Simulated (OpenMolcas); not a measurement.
# A workflow on Li

We compute a series of 9 runs (ROHF/cc-pVTZ, CASSCF(1,4)/cc-pVTZ, CASPT2(1,4)/cc-pVTZ, CASPT2[IPEA 0](1,4)/cc-pVTZ, SC-NEVPT2(1,4)/cc-pVTZ, PC-NEVPT2(1,4)/cc-pVTZ, MC-PDFT[tPBE](1,4)/cc-pVTZ, MC-PDFT[ftPBE](1,4)/cc-pVTZ, and more) of Li. 

The calculation is run with OpenMolcas 26.06.

## Step 1: The energy at ROHF/cc-pVTZ (run 1)

step1.input

```
* Li Hartree-Fock
>>> EXPORT MOLCAS_PRINT=2

&gateway
  baslib
  $CurrDir
  basisset
  Li.cc-pVTZ....
  Li1 0.000000 0.000000 0.000000 angstrom
  End of Basis

&seward

&scf
  uhf
  spin
  2
  prorbitals
  1 2

&rasscf
  fileorb
  $Project.UnaOrb
  spin
  2
  nactel
  1 0 0
  inactive
  1
  ras2
  1
  outorbitals
  Canonical
  orblisting
  Nothing
```

The basis set cc-pVTZ is read from a file made from the Basis Set Exchange's data (not shown).

On the command line:

```sh
export MOLCAS_MEM=1860
pymolcas step1.input > step1.log
```

The program printed:

```text
--- Start Module: gateway ---
[...]
--- Stop Module: gateway /rc=_RC_ALL_IS_WELL_ ---
[...]
      Basis functions           30
[...]
--- Start Module: scf ---
[...]
       Convergence after   6 Iterations
[...]
::    Total SCF energy                                 -7.4327020512
[...]
      Total spin, S                                     0.5000071706
[...]
--- Stop Module: scf /rc=_RC_ALL_IS_WELL_ ---
--- Start Module: rasscf ---
[...]
      Number of active orbitals                  1
[...]
      Spin quantum number                      0.5
[...]
      Active orbitals                            1
[...]
      Number of CSFs                             1
[...]
      Number of root(s) required                 1
[...]
      Convergence after  4 iterations
[...]
      printout of CI-coefficients larger than  0.05 for root  1
      energy=      -7.432679
      conf/sym  1     Coeff  Weight
             1  u   1.00000 1.00000
      Natural orbitals and occupation numbers for root  1
      sym 1:   1.000000
      ************************************************************************************************************************
      *                                                    Final results                                                     *
[...]
::    RASSCF root number  1 Total energy:     -7.43267885
[...]
      Total electronic charge=    3.000000
      Total            charge=   -0.000000
[...]
      Dipole Moment (debye):
      Origin of the operator (angstrom)=    0.0000    0.0000    0.0000
                   X=  2.4226E-31               Y=  7.3162E-19               Z= -1.8202E-20           Total=  7.3185E-19
      Quadrupole Moment (debye*angstrom):
[...]
--- Stop Module: rasscf /rc=_RC_ALL_IS_WELL_ ---
[...]
```

Run time: 2.9 s. Hardware: 1 thread of Intel Xeon Platinum 8259CL at 2.50GHz (Skylake/Cascade Lake), shared host; peak memory 0.37 GiB.

## Step 2: The Li atom: the energy at CASSCF(1,4)/cc-pVTZ (run 2)

step2.input

```
&GATEWAY
BasLib = $CurrDir
BasisSet
Li.cc-pVTZ....
Li1 0.000000 0.000000 0.000000 angstrom
End of Basis
&SEWARD
&RASSCF
FileOrb = $CurrDir/step1.RasOrb
Spin = 2
Nactel = 1 0 0
Inactive = 1
Ras2 = 4
OrbListing = Nothing
OrbAppear = Compact
```

The basis set cc-pVTZ is read from a file made from the Basis Set Exchange's data (not shown).

On the command line:

```sh
export MOLCAS_MEM=1860
pymolcas step2.input > step2.log
```

The program printed:

```text
--- Start Module: gateway ---
[...]
--- Stop Module: gateway /rc=_RC_ALL_IS_WELL_ ---
--- Start Module: seward ---
[...]
      Basis functions           30
--- Stop Module: seward /rc=_RC_ALL_IS_WELL_ ---
--- Start Module: rasscf ---
[...]
      Number of active orbitals                  4
[...]
      Spin quantum number                      0.5
[...]
      Active orbitals                            4
[...]
      Number of CSFs                             4
[...]
      Number of root(s) required                 1
[...]
 ###    WARNING: Problems in orbital optimization.                           ###
 ###############################################################################
  Warning: In symmetry  1, orbital p=   3 has diagonal density matrix element D(p,p) close to zero. D(p,p)=  1.951391E-28
[...]
 ###    WARNING: Problems in orbital optimization.                           ###
 ###############################################################################
  Warning: In symmetry  1, orbital p=   3 has diagonal density matrix element D(p,p) close to zero. D(p,p)=  8.089861E-28
[...]
 ###    WARNING: Problems in orbital optimization.                           ###
 ###############################################################################
  Warning: In symmetry  1, orbital p=   3 has diagonal density matrix element D(p,p) close to zero. D(p,p)=  9.818919E-30
[...]
      Convergence after  4 iterations
[...]
      printout of CI-coefficients larger than  0.05 for root  1
      energy=      -7.432679
      conf/sym  1111     Coeff  Weight
             1  u000   1.00000 1.00000
      Natural orbitals and occupation numbers for root  1
      sym 1:   1.000000   0.000000   0.000000   0.000000
      ************************************************************************************************************************
      *                                                    Final results                                                     *
[...]
::    RASSCF root number  1 Total energy:     -7.43267886
[...]
      Total electronic charge=    3.000000
      Total            charge=   -0.000000
[...]
      Dipole Moment (debye):
      Origin of the operator (angstrom)=    0.0000    0.0000    0.0000
                   X= -3.4275E-14               Y= -1.0645E-15               Z=  8.1848E-14           Total=  8.8741E-14
      Quadrupole Moment (debye*angstrom):
[...]
--- Stop Module: rasscf /rc=_RC_ALL_IS_WELL_ ---
[...]
```

It took 2.2 s on 1 thread of Intel Xeon Platinum 8259CL at 2.50GHz (Skylake/Cascade Lake), shared host; peak memory 0.37 GiB.

Runs 3 to 5 aren't shown in full; the table further down has their settings and results.

## Step 3: The Li atom: the energy at PC-NEVPT2(1,4)/cc-pVTZ (run 6)

step6.inp

```
* Li NEVPT2

&GATEWAY
 BASLIB = $CurrDir
 BASISSET
 Li.cc-pVTZ....
 Li1 0.000000 0.000000 0.000000 angstrom
 End of Basis

&SEWARD

&RASSCF
 FILEORB = $CurrDir/step2.RasOrb
 SPIN = 2
 NACTEL = 1 0 0
 INACTIVE = 1
 RAS2 = 4
 ORBLISTING = Nothing
 ORBAPPEAR = Compact

&CASPT2
 PC-NEVPT2
 FROZEN = 0
```

The basis set cc-pVTZ is read from a file made from the Basis Set Exchange's data (not shown).

Run the same way, it converges to -7.44390 Eh (log not shown).

Runs 7 to 8 aren't shown in full; the table further down has their settings and results.

## Step 4: The Li atom: the energy at MRCI(1,4)/cc-pVTZ (run 9)

step9.inp

```
&GATEWAY
BasLib
$CurrDir
BasisSet
Li.cc-pVTZ....
Li1 0.000000 0.000000 0.000000 angstrom
End of Basis
&SEWARD
&RASSCF
FileOrb
$CurrDir/step2.RasOrb
Spin
2
Nactel
1 0 0
Inactive
1
Ras2
4
OrbListing
Nothing
OrbAppear
Compact
&MOTRA
LumOrb
Frozen
0
&GUGA
Electrons
3
Spin
2
Inactive
1
Active
4
CIAll
1
&MRCI
SDCI
```

The basis set cc-pVTZ is read from a file made from the Basis Set Exchange's data (not shown).

Run the same way, it converges to -7.44605 Eh (log not shown).

## Step 5: All runs side by side

| run | level | active rule | inactive | energy (Eh) | dipole moment (D) of the reference | wall time |
| --- | --- | --- | --- | --- | --- | --- |
| 1 | ROHF/cc-pVTZ | – | – | -7.432679 | 0.00 | 2.9 s |
| 2 | CASSCF(1,4)/cc-pVTZ | full valence | 1 | -7.432679 | 0.00 | 2.2 s |
| 3 | CASPT2(1,4)/cc-pVTZ | full valence | 1 | -7.443878 | 0.00 | 2.3 s |
| 4 | CASPT2[IPEA 0](1,4)/cc-pVTZ | full valence | 1 | -7.443914 | 0.00 | 2.3 s |
| 5 | SC-NEVPT2(1,4)/cc-pVTZ | full valence | 1 | -7.443895 | 0.00 | 2.3 s |
| 6 | PC-NEVPT2(1,4)/cc-pVTZ | full valence | 1 | -7.443895 | 0.00 | 2.4 s |
| 7 | MC-PDFT[tPBE](1,4)/cc-pVTZ | full valence | 1 | -7.461768 | 0.00 | 2.6 s |
| 8 | MC-PDFT[ftPBE](1,4)/cc-pVTZ | full valence | 1 | -7.465179 | 0.00 | 2.5 s |
| 9 | MRCI(1,4)/cc-pVTZ | full valence | 1 | -7.446052 | 0.00 | 2.5 s |

## Step 6: Outcome

| quantity | value |
| --- | --- |
| Li atom, run 9: total energy | -7.44605 Eh |
| Li atom, run 9: dipole moment (CASSCF density) | 0.00 D |

Below the ROHF energy at the same shape and in the same basis (cc-pVTZ): CASSCF(1,4) -0.0 mEh; CASPT2(1,4) -11.2 mEh; CASPT2[IPEA 0](1,4) -11.2 mEh; SC-NEVPT2(1,4) -11.2 mEh; PC-NEVPT2(1,4) -11.2 mEh; MRCI(1,4) -13.4 mEh. Active-space methods hold only the correlation inside their space unless a perturbation or CI step follows. All runs together took 22 s, the longest 2.9 s.
